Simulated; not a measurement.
# Cl2F3Ge with multiplicity 2: reaction (atom abstraction by a radical), part 4 of 4

Wanted: the energy profile along the reaction (atom abstraction by a radical), from relaxed end points and a band of images. Meant to form: F2–F6; to break: Ge1–F2. The start is a guess near the saddle point, from which both ends are pulled out.

UKS PBE0/def2-SVP. The steps go on from the part before.

### Step 18. The trajectory

One step in 6; energies are changes from step 0:

```
time (fs)  T (K)  potential energy change (meV/atom)  total energy change (meV/atom)  F2–F6 (Å)  Ge1–F2 (Å)
      0.0    100                                 0.0                            0.00       2.47        1.71
      3.0     98                                 0.2                            0.00       2.45        1.72
      6.0     93                                 0.6                            0.00       2.44        1.72
      9.0     85                                 1.3                            0.00       2.42        1.72
     12.0     76                                 2.0                            0.00       2.41        1.72
     15.0     68                                 2.7                            0.00       2.40        1.72
     18.0     62                                 3.3                            0.00       2.39        1.72
     21.0     57                                 3.7                            0.00       2.38        1.72
     24.0     54                                 4.0                            0.00       2.37        1.71
     27.0     50                                 4.3                            0.00       2.37        1.71
     30.0     48                                 4.5                            0.00       2.36        1.71
     33.0     45                                 4.7                            0.00       2.35        1.71
     36.0     42                                 5.0                            0.00       2.34        1.71
     39.0     39                                 5.3                            0.00       2.33        1.71
     42.0     36                                 5.5                            0.00       2.33        1.71
     45.0     33                                 5.8                            0.00       2.32        1.71
     48.0     32                                 5.9                            0.00       2.31        1.72
     50.0     32                                 5.9                            0.00       2.30        1.72
```

time (fs), T (K) and a bar:
```
      0.0        100 ##############################
      2.0         99 ##############################
      4.5         96 ############################
      6.5         91 ##########################
      8.5         86 ########################
     11.0         79 #####################
     13.0         74 ##################
     15.0         68 ################
     17.5         63 ##############
     19.5         60 ############
     21.5         57 ###########
     24.0         54 ##########
     26.0         51 #########
     28.5         49 ########
     30.5         47 #######
     32.5         45 ######
     35.0         43 #####
     37.0         41 ####
     39.0         39 ###
     41.5         36 ##
     43.5         34 #
     45.5         33 #
     48.0         32 
     50.0         32
```

The last frame stands with the bonds that both ends share.

### Step 19. What came out

This closing draws on all 4 parts.

| quantity | value |
| --- | --- |
| end A | 3 moves, 0.008 eV lower |
| end B | 21 moves, 3.890 eV lower |
| first band: highest energy, at an end | 0.000 eV |
| first band: second end relative to first | -0.070 eV |
| first band: highest image | 0 of 0 to 10, an end point |
| first band: band iterations | 12 |
| imaginary modes at the top | none over 30 cm⁻¹ |
| second band | not converged, 10 iterations, 9 inner images |
| time, first and second band | 13 min and 10 min |
| trajectory at 300 K, after 54 fs | with the bonds that both ends share, at 163 K |
| trajectory at 100 K, after 50 fs | with the bonds that both ends share, at 32 K |

In words: In the first band: the band has no top between its ends; the energy falls by 0.070 eV from one end to the other. By distance both ends have the same bonds, so the band makes and breaks none: its barrier isn't that of the reaction aimed at. The image tested for vibrations has no imaginary mode over 30 cm⁻¹, but on so flat a path that settles little. As for the second band: the cap on iterations is too low for the band to settle. Zero-point energy and entropy are left out.

Timing: 9 timed runs behind this (1 unconverged or failed) lasted 29 s to 22 min of wall time each (median 2.9 min), on 4 threads of Arm Neoverse V1. Among them: PBE0/def2-SVP relaxation (4 runs, 6 atoms), 29 s to 2.9 min each; PBE0/def2-SVP vibrational analysis, 76 s; PBE0/def2-SVP path search (6 atoms), 14 min; PBE0/def2-SVP dynamics (2 runs, 6 atoms), 18 to 22 min each. Launch command: `dft run input.yaml --threads 4 --pin off --max-ram 5120MiB --backend cpu --events-out ev --progress --plain --runs-dir out`. This isn't a like-for-like benchmark. The hosts were shared, and the program was a development build.
